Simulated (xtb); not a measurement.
# GFN2-xTB run of AlSiH5O2 (SMILES [OH][Al]([OH])[SiH3])

Aim: the vertical ionisation energy of AlSiH5O2 at GFN2-xTB, from 2 runs. 

The calculation is run with xtb 6.7.1.

5 further runs of the same task are left out: 5 set aside as unsound or not needed.

## 1. Starting point

AlSiH5O2 has 9 atoms, charge 0, and is taken as a singlet. As SMILES, `[OH][Al]([OH])[SiH3]`. The shape was relaxed beforehand at GFN2-xTB. This is one conformer, not always the lowest.

Bond lengths: O1–Al2 1.654 Å, Al2–O3 1.654 Å, Al2–Si4 2.401 Å, O1–H5 0.947 Å, O3–H6 0.947 Å, Si4–H7 1.475 Å, Si4–H8 1.475 Å, Si4–H9 1.476 Å. Some angles: O1–Al2–O3 126.7°, O1–Al2–Si4 116.7°, O3–Al2–Si4 116.7°, Al2–O1–H5 178.8°, Al2–O3–H6 179.0°, Al2–Si4–H7 114.9°, Al2–Si4–H8 114.0°, Al2–Si4–H9 113.8°, H7–Si4–H8 104.2°, H7–Si4–H9 104.3°.

## 2. Energy and gradient at GFN2-xTB

struc.xyz reads:

```xyz
9

O     -0.28572     1.39199    -1.63148
Al     0.48325     0.52523    -0.45100
O      2.09029     0.59288    -0.06404
Si    -0.86940    -0.99165     0.82704
H     -0.71163     1.90213    -2.30572
H      3.01222     0.64495     0.14776
H     -1.03043    -2.33188     0.23230
H     -2.25155    -0.52437     1.04580
H     -0.34843    -1.25559     2.18232
```

Started as:

```console
$ xtb struc.xyz --grad --json > xtb.out 2> xtb.err
```

Output, shortened:

```text
* xtb version 6.7.1
[...]
          :  # basis functions                  33          :
[...]
          :  # electrons                        24          :
[...]
          :  Hamiltonian                  GFN2-xTB          :
[...]
          :  net charge                          0          :
          :  unpaired electrons                  0          :
[...]
   *** convergence criteria satisfied after 12 iterations ***
[...]
         ::                     SUMMARY                     ::
         :::::::::::::::::::::::::::::::::::::::::::::::::::::
         :: total energy             -13.612760073309 Eh    ::
         :: gradient norm              0.000891391593 Eh/a0 ::
         :: HOMO-LUMO gap              4.033718947030 eV    ::
         ::.................................................::
         :: SCC energy               -13.716512158499 Eh    ::
         :: -> isotropic ES            0.083718135475 Eh    ::
         :: -> anisotropic ES          0.005109099204 Eh    ::
         :: -> anisotropic XC         -0.001739165393 Eh    ::
         :: -> dispersion             -0.004210566072 Eh    ::
         :: repulsion energy           0.103752085190 Eh    ::
         :: add. restraining           0.000000000000 Eh    ::
         :: total charge              -0.000000000000 e     ::
         :::::::::::::::::::::::::::::::::::::::::::::::::::::
[...]
        12        2.0000           -0.3620029              -9.8506 (HOMO)
        13                         -0.2137665              -5.8169 (LUMO)
[...]
     #   Z          covCN         q      C6AA      α(0)
     1   8          1.542    -0.478    22.504     6.400
     2  13          2.376     0.301   103.118    21.307
     3   8          1.542    -0.478    22.504     6.400
     4  14          3.650     0.405    99.897    19.163
     5   1          0.807     0.297     0.731     1.343
     6   1          0.807     0.297     0.731     1.343
     7   1          0.915    -0.113     6.031     3.841
     8   1          0.915    -0.115     6.134     3.874
     9   1          0.915    -0.116     6.154     3.880
[...]
     #   Z sym  total        # sym  WBO       # sym  WBO       # sym  WBO
 ---------------------------------------------------------------------------
     1   8      2.275 --     2      1.357     5      0.869
     2  13      3.835 --     1      1.357     3      1.357     4      0.876
     3   8      2.275 --     2      1.357     6      0.869
     4  14      3.552 --     2      0.876     7      0.869     8      0.866
                             9      0.865
     5   1      0.911 --     1      0.869
     6   1      0.911 --     3      0.869
     7   1      0.987 --     4      0.869
     8   1      0.985 --     4      0.866
     9   1      0.985 --     4      0.865
 ---------------------------------------------------------------------------
[...]
molecular dipole:
                 x           y           z       tot (Debye)
 q only:        0.056       0.061      -0.057
   full:        0.265       0.298      -0.253       1.200
molecular quadrupole (traceless):
[...]
          | TOTAL ENERGY              -13.612760073309 Eh   |
          | GRADIENT NORM               0.000891391593 Eh/α |
          | HOMO-LUMO GAP               4.033718947030 eV   |
           -------------------------------------------------
[...]
```

Standard error:

```text
normal termination of xtb
```

Run time: 0.026 s. Hardware: 1 thread of Arm Neoverse V1, shared host.

## 3. The doublet cation: energy and one-electron properties at GFN2-xTB

coord reads:

```
$coord
     -0.539936327780      2.630481757944     -3.083042818900  o
      0.913213929178      0.992546521616     -0.852260813028  al
      3.950083179948      1.120378935042     -0.121012391843  o
     -1.642935451654     -1.873943132033      1.562879094110  si
     -1.344793360972      3.594499084256     -4.357169871442  h
      5.692270827120      1.218788312708      0.279231601353  h
     -1.947222931694     -4.406605106862      0.438985268477  h
     -4.254807186723     -0.990923246875      1.976269911955  h
     -0.658442942782     -2.372719335093      4.123994675198  h
$end
```

Started as:

```console
$ xtb coord --gfn 2 -c 1 -u 1 --vfukui > out.txt 2> xtb.err
```

Output, shortened:

```text
* xtb version 6.7.1
[...]
          :  # basis functions                  33          :
[...]
          :  # electrons                        23          :
[...]
          :  Hamiltonian                  GFN2-xTB          :
[...]
          :  net charge                          1          :
          :  unpaired electrons                  1          :
[...]
   *** convergence criteria satisfied after 12 iterations ***
[...]
         ::                     SUMMARY                     ::
         :::::::::::::::::::::::::::::::::::::::::::::::::::::
         :: total energy             -13.136758079157 Eh    ::
         :: gradient norm              0.075105219706 Eh/a0 ::
         :: HOMO-LUMO gap              4.205267363092 eV    ::
         ::.................................................::
         :: SCC energy               -13.240511391956 Eh    ::
         :: -> isotropic ES            0.180253013394 Eh    ::
         :: -> anisotropic ES         -0.007653633035 Eh    ::
         :: -> anisotropic XC         -0.003629801429 Eh    ::
         :: -> dispersion             -0.003268526955 Eh    ::
         :: repulsion energy           0.103753312798 Eh    ::
         :: add. restraining           0.000000000000 Eh    ::
         :: total charge               1.000000000006 e     ::
         :::::::::::::::::::::::::::::::::::::::::::::::::::::
[...]
        12        1.0000           -0.5893001             -16.0357 (HOMO)
        13                         -0.4347594             -11.8304 (LUMO)
[...]
     #   Z          covCN         q      C6AA      α(0)
     1   8          1.542    -0.424    21.391     6.239
     2  13          2.376     0.441    99.763    20.958
     3   8          1.542    -0.424    21.394     6.240
     4  14          3.650     0.541    96.525    18.836
     5   1          0.807     0.371     0.542     1.156
     6   1          0.807     0.371     0.542     1.156
     7   1          0.915     0.040     2.448     2.447
     8   1          0.915     0.042     2.427     2.437
     9   1          0.915     0.042     2.423     2.435
[...]
          | TOTAL ENERGY              -13.136758079157 Eh   |
          | GRADIENT NORM               0.075105219706 Eh/α |
          | HOMO-LUMO GAP               4.205267363092 eV   |
           -------------------------------------------------
[...]
```

Standard error:

```text
normal termination of xtb
```

Run time: 0.034 s. Hardware: 1 thread of Arm Neoverse V1, shared host.

Atomic charges (e):

```
atom  Mulliken
  O1    -0.424
 Al2    +0.441
  O3    -0.424
 Si4    +0.541
  H5    +0.371
  H6    +0.371
  H7    +0.040
  H8    +0.042
  H9    +0.042
```

## 4. Summary of results

Level: GFN2-xTB.

| quantity | value |
| --- | --- |
| singlet AlSiH5O2: total energy | -13.61276 Eh |
| singlet AlSiH5O2: dipole moment | 1.20 D |
| singlet AlSiH5O2: HOMO energy | -9.85 eV |
| singlet AlSiH5O2: LUMO energy | -5.82 eV |
| singlet AlSiH5O2: HOMO–LUMO gap | 4.03 eV |
| singlet AlSiH5O2: dispersion energy | -11.05 kJ/mol |
| singlet AlSiH5O2: largest force on an atom | 0.026 eV/Å |
| singlet AlSiH5O2: mean polarisability (D4 model) | 67.5 bohr³ |
| doublet cation: total energy | -13.13676 Eh |
| doublet cation: HOMO energy (partly filled) | -16.04 eV |
| doublet cation: LUMO energy | -11.83 eV |
| doublet cation: dispersion energy | -8.58 kJ/mol |
| doublet cation: mean polarisability (D4 model) | 61.9 bohr³ |
| vertical ionisation energy (to the doublet cation) | 12.953 eV |

**Reading.** The vertical ionisation energy comes to 12.95 eV (299 kcal/mol). No empirical shift is applied, and without it xTB methods put this difference several eV too high. Mulliken charges (singlet AlSiH5O2) run from -0.48 on O1 to +0.40 on Si4.
